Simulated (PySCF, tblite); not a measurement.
# C6H14AlN: geometry, infrared bands and NMR shifts

What infrared bands and NMR shifts should C6H14AlN (`C=[C](C)[AlH][N](C)CC`) show?

The runs use tblite 0.8.0 and PySCF 2.14.0, with density-fitted response routines of our own; the level of theory stands in each step. All values are computed, except where a source is named. Atoms are numbered from 0 throughout.

### 1 Starting geometry

22 atoms, charge 0, multiplicity 1; geometry from: force field or distance geometry start.

Bonds of the start (Å): C0–C1 1.35, C1–C2 1.51, C1–Al3 1.98, Al3–N4 1.95, N4–C5 1.47, N4–C6 1.48, C6–C7 1.53, C0–H8 1.09, C0–H9 1.07, C2–H10 1.12, C2–H11 1.11, C2–H12 1.10, Al3–H13 1.60, C5–H14 1.12, C5–H15 1.10, C5–H16 1.12, C6–H17 1.11, C6–H18 1.10, C7–H19 1.11, C7–H20 1.12, C7–H21 1.11.

### 2 Geometry optimisation with GFN2-xTB

Job settings and geometry (Å):

```
{"job": {"kind": "relax", "xc": "GFN2-xTB", "basis": "xTB"}, "charge": 0, "multiplicity": 1}
C      3.134500    -1.134700    -1.006000
C      2.224800    -0.466300    -0.273500
C      2.679300     0.413500     0.867300
Al     0.304300    -0.567000    -0.738100
N     -1.008500     0.436600     0.293700
C     -0.778100     1.872600     0.076700
C     -2.387700     0.091900    -0.100000
C     -2.811200    -1.218100     0.563100
H      2.817100    -1.754900    -1.838400
H      4.183400    -1.062600    -0.784100
H      1.871400     0.483500     1.633400
H      2.879300     1.430400     0.474100
H      3.579600     0.016300     1.360200
H     -0.172000    -1.553300    -1.898600
H     -1.458900     2.477500     0.725000
H     -0.939000     2.160100    -0.971900
H      0.263300     2.147900     0.379900
H     -3.100900     0.864600     0.255600
H     -2.497400     0.019300    -1.196100
H     -2.212200    -2.070400     0.177300
H     -3.890300    -1.412600     0.337900
H     -2.691200    -1.155100     1.661700
```

Started as:

```bash
OMP_NUM_THREADS=1 python probes_run.py task.json out
```

The driver reads the jobs from task.json and runs them one after another.

Output:

```text
step      E/eV     max force
  0    -650.96596    1.567
  1    -651.08296    1.150
  2    -651.16359    0.693
  3    -651.19863    0.525
  4    -651.24014    0.497
  5    -651.26532    0.507
  6    -651.29056    0.426
  7    -651.30703    0.346
  8    -651.31953    0.283
  9    -651.32940    0.251
 10    -651.34104    0.297
 11    -651.35711    0.346
 12    -651.37938    0.453
 13    -651.40682    0.505
 14    -651.43056    0.347
 15    -651.44437    0.263
 16    -651.45380    0.232
 17    -651.46207    0.222
 18    -651.46867    0.187
 19    -651.47488    0.157
 20    -651.48166    0.159
 21    -651.48874    0.181
 22    -651.49575    0.184
 23    -651.50241    0.142
 24    -651.50772    0.119
 25    -651.51153    0.134
 26    -651.51442    0.137
 27    -651.51672    0.102
 28    -651.51876    0.095
 29    -651.52106    0.120
 30    -651.52319    0.131
 31    -651.52549    0.103
 32    -651.52764    0.082
 33    -651.52963    0.099
 34    -651.53184    0.120
 35    -651.53477    0.137
 36    -651.53792    0.141
 37    -651.54051    0.106
 38    -651.54242    0.075
 39    -651.54376    0.089
 40    -651.54490    0.074
 41    -651.54584    0.063
 42    -651.54652    0.050
 43    -651.54716    0.062
 44    -651.54801    0.082
 45    -651.54915    0.096
 46    -651.55031    0.069
 47    -651.55123    0.072
 48    -651.55202    0.073
 49    -651.55330    0.090
 50    -651.55530    0.118
 51    -651.55777    0.109
 52    -651.55998    0.110
 53    -651.56196    0.095
 54    -651.56406    0.106
 55    -651.56670    0.162
 56    -651.56912    0.117
 57    -651.57127    0.148
 58    -651.57374    0.095
 59    -651.57619    0.090
 60    -651.57808    0.134
 61    -651.58070    0.127
 62    -651.58277    0.120
 63    -651.58465    0.133
 64    -651.58671    0.133
 65    -651.58963    0.150
 66    -651.59174    0.254
 67    -651.59341    0.246
 68    -651.59873    0.100
 69    -651.60176    0.100
 70    -651.60928    0.167
 71    -651.61218    0.156
 72    -651.61697    0.104
 73    -651.61927    0.106
 74    -651.62183    0.104
 75    -651.62462    0.138
 76    -651.62809    0.145
 77    -651.63037    0.183
 78    -651.63420    0.127
 79    -651.63721    0.087
 80    -651.64039    0.080
 81    -651.64234    0.079
 82    -651.64375    0.062
 83    -651.64445    0.067
 84    -651.64496    0.037
 85    -651.64544    0.051
 86    -651.64592    0.046
 87    -651.64656    0.051
 88    -651.64726    0.056
 89    -651.64782    0.050
 90    -651.64827    0.048
 91    -651.64868    0.047
 92    -651.64915    0.044
 93    -651.64961    0.056
 94    -651.64995    0.047
 95    -651.65027    0.035
 96    -651.65065    0.041
 97    -651.65112    0.042
 98    -651.65153    0.036
 99    -651.65176    0.028
100    -651.65188    0.024
101    -651.65200    0.021
102    -651.65217    0.025
103    -651.65243    0.034
104    -651.65273    0.032
105    -651.65301    0.035
106    -651.65327    0.037
107    -651.65352    0.040
108    -651.65378    0.032
109    -651.65400    0.026
110    -651.65415    0.021
111    -651.65426    0.023
112    -651.65437    0.023
113    -651.65447    0.023
114    -651.65460    0.029
115    -651.65475    0.028
116    -651.65490    0.024
117    -651.65502    0.022
118    -651.65512    0.019
119    -651.65520    0.019
120    -651.65527    0.018
121    -651.65532    0.013
122    -651.65536    0.012
123    -651.65540    0.014
124    -651.65543    0.012
125    -651.65546    0.010
```

Relaxation path: (not every step is listed)

| step | energy from step 0 (eV) | largest force (eV/Å) |
| --- | --- | --- |
| 0 | 0.0000 | 1.5672 |
| 1 | -0.1170 | 1.1501 |
| 2 | -0.1976 | 0.6926 |
| 3 | -0.2327 | 0.5248 |
| 4 | -0.2742 | 0.4971 |
| 5 | -0.2994 | 0.5067 |
| 6 | -0.3246 | 0.4265 |
| 7 | -0.3411 | 0.3458 |
| 8 | -0.3536 | 0.2835 |
| 19 | -0.5089 | 0.1571 |
| 30 | -0.5572 | 0.1306 |
| 41 | -0.5799 | 0.0630 |
| 52 | -0.5940 | 0.1101 |
| 63 | -0.6187 | 0.1329 |
| 74 | -0.6559 | 0.1037 |
| 85 | -0.6795 | 0.0509 |
| 96 | -0.6847 | 0.0409 |
| 107 | -0.6876 | 0.0396 |
| 118 | -0.6892 | 0.0188 |
| 120 | -0.6893 | 0.0185 |
| 121 | -0.6894 | 0.0132 |
| 122 | -0.6894 | 0.0122 |
| 123 | -0.6894 | 0.0141 |
| 124 | -0.6895 | 0.0120 |
| 125 | -0.6895 | 0.0095 |

Distances of close pairs at the start and the end, largest changes first:

| bond | before (Å) | after (Å) | change (Å) |
| --- | --- | --- | --- |
| Al3–N4 | 1.948 | 1.803 | -0.145 |
| Al3–H13 | 1.596 | 1.543 | -0.052 |
| C7–H20 | 1.119 | 1.087 | -0.032 |
| C5–H16 | 1.119 | 1.092 | -0.027 |
| C2–H10 | 1.116 | 1.090 | -0.025 |
| N4–C6 | 1.475 | 1.453 | -0.022 |
| C5–H14 | 1.118 | 1.097 | -0.021 |
| C7–H19 | 1.111 | 1.090 | -0.021 |

The end geometry stands in the next job.

### 3 Vibrational analysis with GFN2-xTB

Job settings and geometry (Å):

```
{"job": {"kind": "ir", "xc": "GFN2-xTB", "basis": "xTB"}, "charge": 0, "multiplicity": 1}
C      2.874107    -1.391980    -0.602918
C      2.110827    -0.469458    -0.018012
C      2.664368     0.472144     1.015854
Al     0.251728    -0.536506    -0.739353
N     -1.069254     0.596026    -0.266017
C     -0.916376     2.041332    -0.317260
C     -2.394098     0.201604     0.182664
C     -2.483504    -1.314392     0.200864
H      2.443684    -2.057535    -1.344347
H      3.926019    -1.538706    -0.391209
H      2.060774     0.428668     1.922915
H      2.619362     1.498173     0.647567
H      3.699704     0.235193     1.264443
H      0.029780    -1.563814    -1.869659
H     -1.116676     2.499835     0.658562
H     -1.599493     2.491359    -1.048305
H      0.108739     2.276543    -0.610383
H     -2.589128     0.601865     1.190154
H     -3.164919     0.613883    -0.485370
H     -2.362258    -1.699569    -0.811416
H     -3.433722    -1.652772     0.606254
H     -1.670074    -1.712504     0.814124
```

Output:

```text
mode    cm-1     km/mol
  1      11.1      0.57
  2      40.1      0.05
  3      68.6      0.06
  4      86.9      0.49
  5      99.7      0.17
  6     133.5      4.43
  7     174.9      2.69
  8     207.0      3.78
  9     224.6      0.23
 10     251.5      0.23
 11     277.6      2.96
 12     295.8      6.52
 13     332.8     27.06
 14     423.9     20.61
 15     472.9    133.47
 16     537.9     17.35
 17     602.5     16.32
 18     682.1      4.41
 19     705.8    334.15
 20     841.5      2.59
 21     896.9     29.84
 22     931.7     39.73
 23     941.4     11.41
 24     994.8     11.13
 25    1028.7      1.60
 26    1046.0     23.44
 27    1080.1     15.99
 28    1095.3      0.37
 29    1140.0      6.63
 30    1152.1     45.19
 31    1190.6      9.34
 32    1226.1     78.56
 33    1238.3      0.07
 34    1340.8      9.62
 35    1387.1      2.89
 36    1388.2      5.90
 37    1402.5      2.29
 38    1409.7      0.75
 39    1464.3      5.80
 40    1469.6      2.53
 41    1470.4      2.43
 42    1475.5      2.41
 43    1483.6      6.21
 44    1503.4      5.86
 45    1510.2      1.05
 46    1640.5      0.62
 47    1771.8    329.38
 48    2829.3     75.68
 49    2872.0     88.55
 50    2881.5     65.90
 51    2913.8     93.70
 52    2949.0     78.23
 53    2966.0     36.11
 54    2981.8     31.32
 55    2988.5     47.70
 56    2994.1     35.72
 57    2998.3      1.56
 58    2999.5     47.94
 59    3029.1    108.45
 60    3032.7     30.02
```

The strongest bands and the atoms that carry them (share of the mass-weighted mode):

| cm⁻¹ | km/mol | atoms |
| --- | --- | --- |
| 473 | 133.5 | H13 54 %, Al3 16 %, C1 10 % |
| 706 | 334.1 | H13 50 %, Al3 31 % |
| 1226 | 78.6 | N4 38 %, C6 23 % |
| 1772 | 329.4 | H13 96 % |
| 2872 | 88.5 | H18 64 %, H17 31 % |
| 2914 | 93.7 | H14 59 %, H15 36 % |
| 2949 | 78.2 | H21 92 % |
| 3029 | 108.5 | H9 87 % |

### 4 Chemical shifts: PBE0/pcSseg-1

Settings changed since step 3:

```diff
@@ -1,2 +1,2 @@
-{"job": {"kind": "ir", "xc": "GFN2-xTB", "basis": "xTB"}, "charge": 0, "multiplicity": 1}
+{"job": {"kind": "nmr", "xc": "PBE0", "basis": "pcSseg-1"}, "charge": 0, "multiplicity": 1}
 C      2.874107    -1.391980    -0.602918
```

With the program's defaults for keys left out, this is: GIAO PBE0/pcSseg-1 NMR shielding, non-relativistic, gas phase.

Output:

```text
coarse grid: 17888 points
cycle   1  E = -533.5893095746  dE =  5.621e-01  |g| = 5.407e-01  |ddm| = 4.040e+00
cycle   2  E = -533.5397258717  dE =  4.958e-02  |g| = 7.174e-01  |ddm| = 1.213e+00
cycle   3  E = -533.6651392261  dE = -1.254e-01  |g| = 1.115e-01  |ddm| = 7.730e-01
cycle   4  E = -533.6675670862  dE = -2.428e-03  |g| = 3.683e-02  |ddm| = 1.192e-01
cycle   5  E = -533.6678873766  dE = -3.203e-04  |g| = 6.441e-03  |ddm| = 3.675e-02
cycle   6  E = -533.6678968748  dE = -9.498e-06  |g| = 2.723e-03  |ddm| = 9.010e-03
final grid: 165344 points
cycle   7  E = -533.7129259213  dE = -4.190e-05  |g| = 9.916e-03  |ddm| = 3.214e-02
cycle   8  E = -533.7129101454  dE =  1.578e-05  |g| = 1.275e-02  |ddm| = 1.999e-02
cycle   9  E = -533.7129510838  dE = -4.094e-05  |g| = 1.664e-03  |ddm| = 1.178e-02
cycle  10  E = -533.7129517209  dE = -6.371e-07  |g| = 2.362e-04  |ddm| = 1.481e-03
cycle  11  E = -533.7129517330  dE = -1.207e-08  |g| = 9.113e-05  |ddm| = 2.851e-04
cycle  12  E = -533.7129517346  dE = -1.637e-09  |g| = 3.460e-05  |ddm| = 8.952e-05
cycle  13  E = -533.7129517349  dE = -2.874e-10  |g| = 8.992e-06  |ddm| = 4.223e-05
converged SCF energy = -533.7129517349

GIAO shielding tensors (ppm)
atom      isotropic    diamagn.    paramagn.     s11        s22        s33       span
  0 C       42.177     252.991    -210.815    -82.127     60.066    148.590    230.717
  1 C       19.222     261.519    -242.297    -90.847    -28.746    177.260    268.108
  2 C      158.316     246.886     -88.570    144.666    146.302    183.979     39.314
  3 Al     363.809     801.995    -438.186    346.183    363.667    381.578     35.394
  4 N      193.066     330.864    -137.798    149.872    199.700    229.627     79.755
  5 C      145.882     244.850     -98.968    119.020    136.809    181.817     62.797
  6 C      132.548     243.092    -110.544    113.367    117.504    166.773     53.406
  7 C      165.485     252.662     -87.177    149.192    164.680    182.583     33.391
  8 H       25.636      32.334      -6.699     22.404     24.292     30.211      7.807
  9 H       25.041      29.910      -4.869     21.506     25.382     28.234      6.728
 10 H       29.405      31.314      -1.909     25.389     29.153     33.672      8.283
 11 H       29.522      30.493      -0.972     25.691     28.953     33.921      8.231
 12 H       29.720      28.955       0.766     26.284     28.194     34.683      8.398
 13 H       26.961      33.417      -6.456     23.128     26.295     31.459      8.331
 14 H       28.905      30.468      -1.563     24.716     26.717     35.283     10.567
 15 H       28.863      29.395      -0.532     24.110     26.783     35.696     11.585
 16 H       28.614      32.085      -3.471     24.095     27.776     33.970      9.875
 17 H       28.743      30.477      -1.734     24.937     27.076     34.217      9.280
 18 H       28.602      29.227      -0.625     25.163     26.789     33.855      8.692
 19 H       29.668      31.608      -1.940     25.889     28.445     34.669      8.780
 20 H       30.023      28.110       1.912     25.800     27.103     37.164     11.364
 21 H       30.729      33.212      -2.482     27.051     30.408     34.729      7.679
```

Run time: 2.2 min. Hardware: 1 thread of Intel Xeon at 2.50GHz, shared host; peak memory 1 GiB.

Shifts follow as δ = σ(reference) − σ, with reference shieldings (ppm) from runs at the same level and on the same kind of geometry: 1H TMS 31.72, 13C TMS 186.9, 15N NH3 267.7, 27Al AlH4- 490.0. The references are single molecules in the gas phase, so shifts against H2O, NH3 or PH3 are not on the usual liquid scales. Shifts against hydride references such as AlH4− lie on their own scale. Atoms listed in one row are averaged.

| atoms | environment | σ (ppm) | δ (ppm) |
| --- | --- | --- | --- |
| C1 | fully substituted alkene carbon | 19.2 | 167.7 |
| C0 | terminal =CH2 carbon | 42.2 | 144.7 |
| C6 | sp3 CH2 bonded to N | 132.5 | 54.4 |
| C5 | methyl carbon bonded to N | 145.9 | 41.0 |
| C2 | allylic methyl carbon | 158.3 | 28.6 |
| C7 | methyl carbon | 165.5 | 21.4 |
| H9 | hydrogen on a terminal =CH2 carbon | 25.04 | 6.68 |
| H8 | hydrogen on a terminal =CH2 carbon | 25.64 | 6.08 |
| H13 | hydrogen on an aluminium bonded to C, N | 26.96 | 4.76 |
| H17, H18 | hydrogen on an sp3 CH2 bonded to N | 28.67 | 3.04 |
| H14, H15, H16 | hydrogen on a methyl carbon bonded to N | 28.79 | 2.92 |
| H10, H11, H12 | hydrogen on an allylic methyl carbon | 29.55 | 2.17 |
| H19, H20, H21 | hydrogen on a methyl carbon | 30.14 | 1.58 |
| Al3 | aluminium bonded to C, N, H | 363.8 | 126.2 |
| N4 | nitrogen bonded to 2 C, Al | 193.1 | 74.7 |

The run also stored atomic charges by several schemes (e):

| atoms | Mulliken | IAO | Hirshfeld | ESP fit |
| --- | --- | --- | --- | --- |
| C0 | -0.11 | -0.29 | -0.11 | -0.51 |
| C1 | -0.64 | -0.30 | -0.14 | -0.03 |
| C2 | -0.17 | -0.41 | -0.12 | -0.36 |
| Al3 | 0.96 | 0.85 | 0.50 | 0.74 |
| N4 | -0.88 | -0.54 | -0.24 | -0.36 |
| C5 | -0.05 | -0.29 | -0.08 | -0.42 |
| C6 | 0.00 | -0.13 | -0.03 | 0.09 |
| C7 | -0.34 | -0.42 | -0.11 | -0.45 |

Mayer bond orders: C0–C1 1.90, C1–C2 1.04, C1–Al3 0.81, Al3–N4 0.91, N4–C5 0.97, N4–C6 0.96, C6–C7 1.06.

### 5 What came out

```
                                 quantity                                         value
strongest single infrared mode (GFN2-xTB)                          706 cm⁻¹, 334 km/mol
             zero-point energy (GFN2-xTB)                                113.8 kcal/mol
   13C shifts against TMS (PBE0/pcSseg-1)      167.7, 144.7, 54.4, 41.0, 28.6, 21.4 ppm
    1H shifts against TMS (PBE0/pcSseg-1)  6.68, 6.08, 4.76, 3.04, 2.92, 2.17, 1.58 ppm
27Al shifts against AlH4- (PBE0/pcSseg-1)                                     126.2 ppm
   15N shifts against NH3 (PBE0/pcSseg-1)                                      74.7 ppm
```

What this shows: The optimisation took 125 steps and gained 0.689 eV; among the bonded pairs, Al3–N4 changed most, from 1.948 to 1.803 Å. No mode is imaginary among the 60: a minimum at this level. The strongest single mode, at 706 cm⁻¹, moves mainly H13 and Al3. GFN2-xTB is a fitted tight-binding method: band positions and strengths are rough. Its intensities can rank the bands wrongly. At PBE0/pcSseg-1: Shielding is most anisotropic at C1 (span 268 ppm, paramagnetic term -242 ppm).
